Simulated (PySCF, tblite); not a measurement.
# C₆H₃F: diradical character

Aim: compute the diradical character of C₆H₃F (`Fc1[c][c]ccc1`).

Programs: tblite 0.8.0 and PySCF 2.14.0, with routines of our own; each step states its level. All values are computed. Atoms count from 0.

## (1) The starting structure

10 atoms, charge 0, high-spin multiplicity 3; geometry from: distance geometry.

## (2) Geometry optimisation with GFN2-xTB, multiplicity 3

The job: settings as JSON, then the geometry in Å.

```
{"job": {"kind": "relax", "method": "GFN2-xTB"}, "charge": 0, "multiplicity": 3}
C      0.660400    -1.649200     0.037900
C     -0.694600    -1.609100    -0.292100
C     -1.349700    -0.392000    -0.361300
C     -0.716900     0.812900    -0.114900
C      0.628600     0.748300     0.210900
C      1.312700    -0.451700     0.288500
F      2.639200    -0.506200     0.610400
H     -2.414500    -0.344600    -0.619400
H     -1.266200     1.737900    -0.180100
H      1.200900     1.653700     0.419900
```

Started as:

```bash
$ OMP_NUM_THREADS=1 python exch_run.py task.json out
```

One launch serves the whole session: the jobs run in the order shown.

Output:

```text
step      E/eV     max force
  0    -513.51429    2.466
  1    -513.66050    1.433
  2    -513.69195    0.399
  3    -513.70352    0.321
  4    -513.71385    0.348
  5    -513.71724    0.152
  6    -513.71841    0.122
  7    -513.71916    0.093
  8    -513.71968    0.074
  9    -513.71994    0.050
 10    -513.72012    0.042
 11    -513.72026    0.036
 12    -513.72034    0.024
 13    -513.72036    0.012
```

Relaxation path:

| step | energy from step 0 (eV) | largest force (eV/Å) |
| --- | --- | --- |
| 0 | 0.0000 | 2.4659 |
| 1 | -0.1462 | 1.4326 |
| 2 | -0.1777 | 0.3994 |
| 3 | -0.1892 | 0.3205 |
| 4 | -0.1996 | 0.3484 |
| 5 | -0.2029 | 0.1519 |
| 6 | -0.2041 | 0.1225 |
| 7 | -0.2049 | 0.0930 |
| 8 | -0.2054 | 0.0738 |
| 9 | -0.2056 | 0.0499 |
| 10 | -0.2058 | 0.0422 |
| 11 | -0.2060 | 0.0357 |
| 12 | -0.2061 | 0.0245 |
| 13 | -0.2061 | 0.0117 |

Close pairs (by a distance rule), those that changed most:

| bond | before (Å) | after (Å) | change (Å) |
| --- | --- | --- | --- |
| C0–C1 | 1.395 | 1.365 | -0.030 |
| C5–F6 | 1.366 | 1.345 | -0.022 |
| C2–H7 | 1.097 | 1.081 | -0.016 |
| C1–C2 | 1.384 | 1.369 | -0.015 |
| C4–H9 | 1.091 | 1.080 | -0.012 |
| C0–C5 | 1.386 | 1.376 | -0.011 |
| C4–C5 | 1.383 | 1.392 | +0.008 |
| C2–C3 | 1.383 | 1.391 | +0.008 |

The end geometry stands in the next job.

## (3) Geometry optimisation at PBE0-D3(BJ)/def2-SVP, multiplicity 3

The job: settings as JSON, then the geometry in Å.

```
{"job": {"kind": "geom", "xc": "PBE0", "basis": "def2-SVP", "d3": "d3bj", "grid": 1, "mult": 3}, "charge": 0, "multiplicity": 3}
C      0.631122    -1.632832     0.018854
C     -0.694615    -1.588013    -0.303625
C     -1.364414    -0.396206    -0.372126
C     -0.691101     0.793341    -0.113327
C      0.649400     0.765797     0.216837
C      1.303615    -0.461016     0.279101
F      2.609632    -0.482389     0.597895
H     -2.414910    -0.390872    -0.626757
H     -1.216656     1.734883    -0.170105
H      1.205593     1.666615     0.427998
```

Output:

```text
step   0  E = -329.49227825  max force = 0.024049
step   1  E = -329.49365408  max force = 0.010167
step   2  E = -329.49401556  max force = 0.007584
step   3  E = -329.49426248  max force = 0.004110
step   4  E = -329.49434564  max force = 0.002162
step   5  E = -329.49438906  max force = 0.000334
step   6  E = -329.49439187  max force = 0.000157
optimisation converged
```

Wall time 55 s (1 thread of Arm Neoverse V1, shared host); peak memory 0.47 GiB.

Relaxation path:

```
step  energy from step 0 (eV)  largest force component (eV/Å)
   0                   0.0000                          1.2366
   1                  -0.0374                          0.5228
   2                  -0.0473                          0.3900
   3                  -0.0540                          0.2113
   4                  -0.0563                          0.1112
   5                  -0.0574                          0.0172
   6                  -0.0575                          0.0081
```

Distances of close pairs at the start and the end, largest changes first:

| bond | before (Å) | after (Å) | change (Å) |
| --- | --- | --- | --- |
| C0–C1 | 1.365 | 1.395 | +0.030 |
| C5–F6 | 1.345 | 1.327 | -0.018 |
| C2–H7 | 1.081 | 1.094 | +0.013 |
| C3–H8 | 1.080 | 1.093 | +0.013 |
| C4–H9 | 1.080 | 1.092 | +0.013 |
| C2–C3 | 1.391 | 1.403 | +0.012 |
| C3–C4 | 1.381 | 1.392 | +0.012 |
| C1–C2 | 1.369 | 1.378 | +0.009 |

The final coordinates are the input of the step that follows.

| at the end point | value |
| --- | --- |
| point group (found at 0.08 Å tolerance) | Cs |
| dipole moment (D) | n/a |
| ⟨S²⟩ | 2.009 |

## (4) Relaxing the molecule at PBE0-D3(BJ)/def2-SVP, multiplicity 1 (broken symmetry allowed)

The job: settings as JSON, then the geometry in Å.

```
{"job": {"kind": "geom", "xc": "PBE0", "basis": "def2-SVP", "d3": "d3bj", "grid": 1, "mult": 1, "from_first": true, "bs": true}, "charge": 0, "multiplicity": 1}
C      0.652938    -1.631224     0.038708
C     -0.697140    -1.595541    -0.309612
C     -1.387447    -0.405978    -0.396853
C     -0.692677     0.782619    -0.126456
C      0.655372     0.763808     0.221922
C      1.331223    -0.456420     0.306151
F      2.614194    -0.480354     0.642910
H     -2.447227    -0.389179    -0.668303
H     -1.217828     1.738779    -0.188517
H      1.206258     1.682798     0.434795
```

Output:

```text
step   0  E = -329.52342250  max force = 0.101753
step   1  E = -329.54102892  max force = 0.054244
step   2  E = -329.52086367  max force = 0.238310
step   3  E = -329.54329397  max force = 0.038841
step   4  E = -329.54460761  max force = 0.007652
step   5  E = -329.54481529  max force = 0.004557
step   6  E = -329.54482207  max force = 0.005309
step   7  E = -329.54497837  max force = 0.001373
step   8  E = -329.54499453  max force = 0.000347
step   9  E = -329.54499917  max force = 0.000251
optimisation converged
```

Run time: 84 s. Hardware: 1 thread of Arm Neoverse V1, shared host; peak memory 0.48 GiB.

The steps of the relaxation: (the energy doesn't fall at every step)

```csv
step,energy from step 0 (eV),largest force component (eV/Å)
0,0.0000,5.2324
1,-0.4791,2.7893
2,0.0696,12.2544
3,-0.5407,1.9973
4,-0.5765,0.3935
5,-0.5821,0.2343
6,-0.5823,0.2730
7,-0.5866,0.0706
8,-0.5870,0.0178
9,-0.5871,0.0129
```

Close pairs (by a distance rule), those that changed most:

```csv
bond,before (Å),after (Å),change (Å)
C0–C1,1.395,1.255,-0.139
C2–C3,1.403,1.413,+0.010
C3–C4,1.392,1.401,+0.009
C4–C5,1.397,1.406,+0.009
C1–C2,1.378,1.371,-0.007
C2–H7,1.094,1.089,-0.005
C5–F6,1.327,1.323,-0.004
C3–H8,1.093,1.094,+0.001
```

Final coordinates:

```xyz
10
C6H3F
C     0.62070   -1.61742    0.06066
C    -0.58051   -1.47884   -0.27662
C    -1.42851   -0.41461   -0.44686
C    -0.69923    0.76012   -0.15697
C     0.64735    0.73458    0.23001
C     1.34898   -0.47769    0.35213
F     2.61746   -0.47054    0.72696
H    -2.47615   -0.41562   -0.74525
H    -1.20975    1.72456   -0.23616
H     1.17734    1.66478    0.44683
```

| at the end point | value |
| --- | --- |
| point group (found at 0.08 Å tolerance) | Cs |
| dipole moment (D) | n/a |
| ⟨S²⟩ | 0.000 |

## (5) Diradical character: CASSCF and SC-NEVPT2/def2-SVP (2,2), geometry of multiplicity 3

Settings changed since step 4:

```diff
@@ -1,2 +1,2 @@
-{"job": {"kind": "geom", "xc": "PBE0", "basis": "def2-SVP", "d3": "d3bj", "grid": 1, "mult": 1, "from_first": true, "bs": true}, "charge": 0, "multiplicity": 1}
+{"job": {"kind": "cas", "basis": "def2-SVP", "active": "magnetic"}, "charge": 0, "high_spin_multiplicity": 3}
 C      0.652938    -1.631224     0.038708
```

Level: CASSCF and SC-NEVPT2/def2-SVP spin states, gas phase.

Output:

```text
start orbitals: natural orbitals of the high-spin HF determinant (converged)
active space: 2 electrons in 2 orbitals, 23 closed; orbitals optimised for multiplicities 3 1
macro   0  E = -327.9934521249  dE =  0.000e+00  |g| = 9.932e-02
macro   1  E = -327.9958642390  dE = -2.412e-03  |g| = 3.445e-02
macro   2  E = -327.9963130126  dE = -4.488e-04  |g| = 1.322e-02
macro   3  E = -327.9963607473  dE = -4.773e-05  |g| = 7.422e-03
macro   4  E = -327.9963774316  dE = -1.668e-05  |g| = 3.245e-03
macro   5  E = -327.9963787926  dE = -1.361e-06  |g| = 1.311e-03
macro   6  E = -327.9963789758  dE = -1.832e-07  |g| = 2.754e-04
macro   7  E = -327.9963789915  dE = -1.573e-08  |g| = 1.387e-04
CASSCF converged, mean energy = -327.9963789915
2S+1 = 3  root 0  E(CAS) = -327.98142434  E(NEVPT2) = -328.87597453  occupations 1.000 1.000
2S+1 = 1  root 0  E(CAS) = -328.01133364  E(NEVPT2) = -328.91931535  occupations 1.581 0.419
2S+1 = 1  root 1  E(CAS) = -327.65571438  E(NEVPT2) = -328.82939510  occupations 1.345 0.655
2S+1 = 1  root 2  E(CAS) = -327.60763898  E(NEVPT2) = -328.77728471  occupations 1.658 0.342
D(spin-spin) = -0.2765 cm-1, E/D = 0.175
D(spin-orbit) = 0.0025 cm-1, D(total) = -0.2778 cm-1, E/D = 0.179
```

Wall time 6.1 s (1 thread of Arm Neoverse V1, shared host); peak memory 0.48 GiB.

Key values:

```
                   quantity           value
                 J (CASSCF)      -3282 cm⁻¹
                 J (NEVPT2)      -4756 cm⁻¹
low less high spin (NEVPT2)  -27.2 kcal/mol
         diradical index y0            0.42
               zero-field D     -0.278 cm⁻¹
```

Mulliken spin populations of the high-spin state:

```csv
atom,value (e)
C0,0.95
C1,0.95
C2,0.03
C3,0.01
C4,0.01
C5,0.04
F6,0.00
H7,0.01
H8,0.00
H9,0.00
```

## (6) Diradical character: HF/def2-SVP, geometry of multiplicity 3

Settings changed since step 5:

```diff
@@ -1,2 +1,2 @@
-{"job": {"kind": "cas", "basis": "def2-SVP", "active": "magnetic"}, "charge": 0, "high_spin_multiplicity": 3}
+{"job": {"kind": "bs", "xc": "HF", "basis": "def2-SVP", "rks": true, "grid": 1}, "charge": 0, "high_spin_multiplicity": 3}
 C      0.652938    -1.631224     0.038708
```

With the program's defaults for keys left out, this is: HF/def2-SVP high-spin, broken-symmetry and restricted single points, gas phase.

Output:

```text
high-spin state, multiplicity 3
final grid: 94968 points
cycle   1  E = -327.8178585890  dE =  1.869e+00  |g| = 4.681e-01  |ddm| = 2.794e+00
cycle   2  E = -327.9543960455  dE = -1.365e-01  |g| = 2.353e-01  |ddm| = 1.006e+00
cycle   3  E = -327.9815214808  dE = -2.713e-02  |g| = 7.899e-02  |ddm| = 3.357e-01
cycle   4  E = -327.9879686725  dE = -6.447e-03  |g| = 2.477e-02  |ddm| = 2.268e-01
cycle   5  E = -327.9887914243  dE = -8.228e-04  |g| = 1.223e-02  |ddm| = 5.864e-02
cycle   6  E = -327.9890559915  dE = -2.646e-04  |g| = 6.066e-03  |ddm| = 3.000e-02
cycle   7  E = -327.9891441250  dE = -8.813e-05  |g| = 2.805e-03  |ddm| = 1.842e-02
cycle   8  E = -327.9891670410  dE = -2.292e-05  |g| = 1.505e-03  |ddm| = 9.223e-03
cycle   9  E = -327.9891763433  dE = -9.302e-06  |g| = 6.769e-04  |ddm| = 7.280e-03
cycle  10  E = -327.9891783044  dE = -1.961e-06  |g| = 2.892e-04  |ddm| = 3.754e-03
cycle  11  E = -327.9891785564  dE = -2.519e-07  |g| = 1.743e-04  |ddm| = 1.131e-03
cycle  12  E = -327.9891786560  dE = -9.963e-08  |g| = 1.484e-04  |ddm| = 5.117e-04
cycle  13  E = -327.9891787210  dE = -6.501e-08  |g| = 1.484e-04  |ddm| = 3.051e-04
cycle  14  E = -327.9891787510  dE = -3.006e-08  |g| = 1.498e-04  |ddm| = 1.360e-04
cycle  15  E = -327.9891785794  dE =  1.717e-07  |g| = 1.375e-04  |ddm| = 8.119e-04
cycle  16  E = -327.9891781718  dE =  4.076e-07  |g| = 9.795e-05  |ddm| = 2.504e-03
cycle  17  E = -327.9891779264  dE =  2.454e-07  |g| = 4.861e-05  |ddm| = 2.924e-03
cycle  18  E = -327.9891778993  dE =  2.710e-08  |g| = 2.378e-05  |ddm| = 1.089e-03
cycle  19  E = -327.9891778984  dE =  9.400e-10  |g| = 1.414e-05  |ddm| = 3.179e-04
converged SCF energy = -327.9891778984

broken-symmetry state, M_S = 0, start: spins of the second site flipped
final grid: 43800 points
cycle   1  E = -327.9981737783  dE = -1.948e-02  |g| = 4.882e-02  |ddm| = 2.150e-01
cycle   2  E = -328.0033883059  dE = -5.215e-03  |g| = 3.141e-02  |ddm| = 1.020e-01
cycle   3  E = -328.0071413862  dE = -3.753e-03  |g| = 2.233e-02  |ddm| = 1.094e-01
cycle   4  E = -328.0095794013  dE = -2.438e-03  |g| = 2.131e-02  |ddm| = 8.186e-02
cycle   5  E = -328.0106015809  dE = -1.022e-03  |g| = 2.139e-02  |ddm| = 3.316e-02
cycle   6  E = -328.0080139108  dE =  2.588e-03  |g| = 2.057e-02  |ddm| = 8.396e-02
cycle   7  E = -327.9976439271  dE =  1.037e-02  |g| = 1.557e-02  |ddm| = 4.235e-01
cycle   8  E = -327.9912277219  dE =  6.416e-03  |g| = 2.018e-02  |ddm| = 3.281e-01
cycle   9  E = -328.0144811241  dE = -2.325e-02  |g| = 2.380e-02  |ddm| = 9.481e-01
cycle  10  E = -328.0047001890  dE =  9.781e-03  |g| = 1.939e-02  |ddm| = 3.262e-01
[... 15 cycles left out ...]
cycle  26  E = -327.9964972415  dE = -1.367e-03  |g| = 1.440e-02  |ddm| = 7.512e-02
cycle  27  E = -327.9959715635  dE =  5.257e-04  |g| = 1.403e-02  |ddm| = 2.967e-02
cycle  28  E = -327.9949285941  dE =  1.043e-03  |g| = 1.455e-02  |ddm| = 5.702e-02
cycle  29  E = -327.9955194720  dE = -5.909e-04  |g| = 1.295e-02  |ddm| = 3.271e-02
cycle  30  E = -327.9997288780  dE = -4.209e-03  |g| = 1.428e-02  |ddm| = 2.200e-01
cycle  31  E = -327.9935429689  dE =  6.186e-03  |g| = 1.440e-02  |ddm| = 3.249e-01
cycle  32  E = -327.9864998754  dE =  7.043e-03  |g| = 2.677e-02  |ddm| = 2.753e-01
cycle  33  E = -327.9906424113  dE = -4.143e-03  |g| = 1.838e-02  |ddm| = 1.440e-01
cycle  34  E = -327.9901680234  dE =  4.744e-04  |g| = 1.919e-02  |ddm| = 1.886e-02
cycle  35  E = -327.9909090262  dE = -7.410e-04  |g| = 1.781e-02  |ddm| = 2.968e-02
SCF not converged, last energy = -327.9909090262
restart with level shift 0.3
final grid: 43800 points
cycle   1  E = -327.9936496522  dE = -1.496e-02  |g| = 6.083e-02  |ddm| = 1.542e-01
cycle   2  E = -327.9997133961  dE = -6.064e-03  |g| = 4.188e-02  |ddm| = 8.938e-02
cycle   3  E = -328.0045033321  dE = -4.790e-03  |g| = 2.700e-02  |ddm| = 9.919e-02
cycle   4  E = -328.0074131364  dE = -2.910e-03  |g| = 2.087e-02  |ddm| = 8.426e-02
cycle   5  E = -328.0091422314  dE = -1.729e-03  |g| = 1.998e-02  |ddm| = 5.450e-02
cycle   6  E = -328.0101190001  dE = -9.768e-04  |g| = 2.011e-02  |ddm| = 3.096e-02
cycle   7  E = -328.0102727258  dE = -1.537e-04  |g| = 2.041e-02  |ddm| = 6.576e-03
cycle   8  E = -328.0105269987  dE = -2.543e-04  |g| = 2.046e-02  |ddm| = 7.922e-03
cycle   9  E = -328.0102259231  dE =  3.011e-04  |g| = 2.067e-02  |ddm| = 9.921e-03
cycle  10  E = -328.0099844805  dE =  2.414e-04  |g| = 2.065e-02  |ddm| = 7.720e-03
...
cycle  60  E = -327.9899361190  dE =  3.980e-03  |g| = 2.443e-02  |ddm| = 1.779e-01
cycle  61  E = -327.9962051409  dE = -6.269e-03  |g| = 1.692e-02  |ddm| = 3.186e-01
cycle  62  E = -327.9996225259  dE = -3.417e-03  |g| = 1.718e-02  |ddm| = 1.787e-01
cycle  63  E = -327.9972997999  dE =  2.323e-03  |g| = 1.504e-02  |ddm| = 1.366e-01
cycle  64  E = -328.0001310103  dE = -2.831e-03  |g| = 1.562e-02  |ddm| = 1.486e-01
cycle  65  E = -327.9943671175  dE =  5.764e-03  |g| = 2.297e-02  |ddm| = 3.010e-01
cycle  66  E = -327.9938775100  dE =  4.896e-04  |g| = 1.630e-02  |ddm| = 4.219e-02
cycle  67  E = -327.9941981825  dE = -3.207e-04  |g| = 1.412e-02  |ddm| = 2.106e-02
cycle  68  E = -327.9908030579  dE =  3.395e-03  |g| = 2.248e-02  |ddm| = 1.590e-01
cycle  69  E = -327.9954168150  dE = -4.614e-03  |g| = 1.469e-02  |ddm| = 2.349e-01
cycle  70  E = -327.9987806580  dE = -3.364e-03  |g| = 1.624e-02  |ddm| = 1.847e-01
SCF not converged, last energy = -327.9987806580

<S^2> high spin = 2.0259, broken symmetry = 0.9499
E(HS) - E(BS) = 2107.56 cm-1
J_noodleman = -2107.56 cm-1
J_unprojected = -1053.78 cm-1
J_yamaguchi = -1958.58 cm-1

restricted closed-shell singlet
final grid: 43800 points
cycle   1  E = -327.9375628560  dE = -2.491e-02  |g| = 1.090e-01  |ddm| = 4.789e-01
cycle   2  E = -327.9397036470  dE = -2.141e-03  |g| = 1.003e-01  |ddm| = 2.095e-01
cycle   3  E = -327.9424006148  dE = -2.697e-03  |g| = 2.195e-02  |ddm| = 1.013e-01
cycle   4  E = -327.9426787491  dE = -2.781e-04  |g| = 7.465e-03  |ddm| = 4.862e-02
cycle   5  E = -327.9427044673  dE = -2.572e-05  |g| = 2.039e-03  |ddm| = 1.362e-02
cycle   6  E = -327.9427086838  dE = -4.217e-06  |g| = 1.168e-03  |ddm| = 5.312e-03
cycle   7  E = -327.9427100960  dE = -1.412e-06  |g| = 6.567e-04  |ddm| = 2.941e-03
cycle   8  E = -327.9427110055  dE = -9.095e-07  |g| = 4.070e-04  |ddm| = 3.002e-03
cycle   9  E = -327.9427114362  dE = -4.307e-07  |g| = 2.214e-04  |ddm| = 2.552e-03
cycle  10  E = -327.9427115533  dE = -1.171e-07  |g| = 7.322e-05  |ddm| = 1.656e-03
cycle  11  E = -327.9427115650  dE = -1.168e-08  |g| = 1.469e-05  |ddm| = 6.745e-04
cycle  12  E = -327.9427115651  dE = -1.264e-10  |g| = 7.199e-06  |ddm| = 4.040e-05
converged SCF energy = -327.9427115651
```

It took 12 s on 1 thread of Arm Neoverse V1, shared host; peak memory 0.34 GiB.

Diagnosis: the SCF of the broken-symmetry state did not converge, so J is no result here.

## (7) Diradical character: PBE0/def2-SVP, geometry of multiplicity 3

Settings changed since step 6:

```diff
@@ -1,2 +1,2 @@
-{"job": {"kind": "bs", "xc": "HF", "basis": "def2-SVP", "rks": true, "grid": 1}, "charge": 0, "high_spin_multiplicity": 3}
+{"job": {"kind": "bs", "xc": "PBE0", "basis": "def2-SVP", "rks": true, "grid": 1}, "charge": 0, "high_spin_multiplicity": 3}
 C      0.652938    -1.631224     0.038708
```

With the program's defaults for keys left out, this is: PBE0/def2-SVP high-spin, broken-symmetry and restricted single points, gas phase.

Output:

```text
high-spin state, multiplicity 3
final grid: 43800 points
cycle   1  E = -329.4825226392  dE = -2.331e-02  |g| = 8.502e-02  |ddm| = 7.423e-01
cycle   2  E = -329.4814264800  dE =  1.096e-03  |g| = 1.087e-01  |ddm| = 1.883e-01
cycle   3  E = -329.4860783457  dE = -4.652e-03  |g| = 1.228e-02  |ddm| = 1.038e-01
cycle   4  E = -329.4861449195  dE = -6.657e-05  |g| = 3.932e-03  |ddm| = 1.623e-02
cycle   5  E = -329.4861556993  dE = -1.078e-05  |g| = 2.615e-03  |ddm| = 8.148e-03
cycle   6  E = -329.4861607340  dE = -5.035e-06  |g| = 9.834e-04  |ddm| = 4.289e-03
cycle   7  E = -329.4861616432  dE = -9.092e-07  |g| = 2.755e-04  |ddm| = 1.974e-03
cycle   8  E = -329.4861617460  dE = -1.029e-07  |g| = 1.888e-04  |ddm| = 7.904e-04
cycle   9  E = -329.4861617763  dE = -3.023e-08  |g| = 4.806e-05  |ddm| = 3.025e-04
cycle  10  E = -329.4861617843  dE = -8.043e-09  |g| = 3.598e-05  |ddm| = 1.864e-04
converged SCF energy = -329.4861617843

broken-symmetry state, M_S = 0, start: spins of the second site flipped
final grid: 43800 points
cycle   1  E = -329.5107041498  dE = -3.048e-02  |g| = 3.604e-02  |ddm| = 4.162e-01
cycle   2  E = -329.5140037886  dE = -3.300e-03  |g| = 1.874e-02  |ddm| = 1.302e-01
cycle   3  E = -329.5146165689  dE = -6.128e-04  |g| = 1.782e-02  |ddm| = 5.338e-02
cycle   4  E = -329.5150014164  dE = -3.848e-04  |g| = 8.885e-03  |ddm| = 3.888e-02
cycle   5  E = -329.5151512562  dE = -1.498e-04  |g| = 4.861e-03  |ddm| = 2.940e-02
cycle   6  E = -329.5151856150  dE = -3.436e-05  |g| = 1.981e-03  |ddm| = 1.484e-02
cycle   7  E = -329.5151908108  dE = -5.196e-06  |g| = 8.205e-04  |ddm| = 6.047e-03
cycle   8  E = -329.5151918366  dE = -1.026e-06  |g| = 4.139e-04  |ddm| = 2.119e-03
cycle   9  E = -329.5151921433  dE = -3.067e-07  |g| = 2.947e-04  |ddm| = 1.156e-03
cycle  10  E = -329.5151922896  dE = -1.463e-07  |g| = 1.454e-04  |ddm| = 7.206e-04
cycle  11  E = -329.5151923681  dE = -7.853e-08  |g| = 1.090e-04  |ddm| = 6.274e-04
cycle  12  E = -329.5151923971  dE = -2.895e-08  |g| = 5.896e-05  |ddm| = 3.486e-04
cycle  13  E = -329.5151924139  dE = -1.682e-08  |g| = 2.755e-05  |ddm| = 4.292e-04
cycle  14  E = -329.5151924145  dE = -6.681e-10  |g| = 2.523e-05  |ddm| = 7.209e-05
converged SCF energy = -329.5151924145

<S^2> high spin = 2.0094, broken symmetry = 0.6181
E(HS) - E(BS) = 6371.49 cm-1
J_noodleman = -6371.49 cm-1
J_unprojected = -3185.74 cm-1
J_yamaguchi = -4579.57 cm-1

restricted closed-shell singlet
final grid: 43800 points
cycle   1  E = -329.4607413653  dE =  3.161e-02  |g| = 3.967e-01  |ddm| = 5.475e-01
cycle   2  E = -329.1107670463  dE =  3.500e-01  |g| = 1.132e+00  |ddm| = 1.338e+00
cycle   3  E = -329.5052084259  dE = -3.944e-01  |g| = 5.155e-02  |ddm| = 1.029e+00
cycle   4  E = -329.5054306800  dE = -2.223e-04  |g| = 4.213e-02  |ddm| = 8.848e-02
cycle   5  E = -329.5059037439  dE = -4.731e-04  |g| = 7.993e-03  |ddm| = 4.770e-02
cycle   6  E = -329.5059199096  dE = -1.617e-05  |g| = 1.811e-03  |ddm| = 1.057e-02
cycle   7  E = -329.5059205956  dE = -6.860e-07  |g| = 1.146e-03  |ddm| = 3.380e-03
cycle   8  E = -329.5059209464  dE = -3.508e-07  |g| = 4.826e-04  |ddm| = 1.445e-03
cycle   9  E = -329.5059210056  dE = -5.927e-08  |g| = 1.502e-04  |ddm| = 4.920e-04
cycle  10  E = -329.5059210114  dE = -5.747e-09  |g| = 5.486e-05  |ddm| = 1.534e-04
converged SCF energy = -329.5059210114
```

Wall time 13 s (1 thread of Arm Neoverse V1, shared host); peak memory 0.45 GiB.

Key values:

```csv
quantity,value
J (Yamaguchi),-4580 cm⁻¹
"low less high spin, projected",-26.3 kcal/mol
closed shell less high spin (no spin gap: the broken-symmetry state lies far lower),-12.4 kcal/mol
```

[end of part 1 of 4]
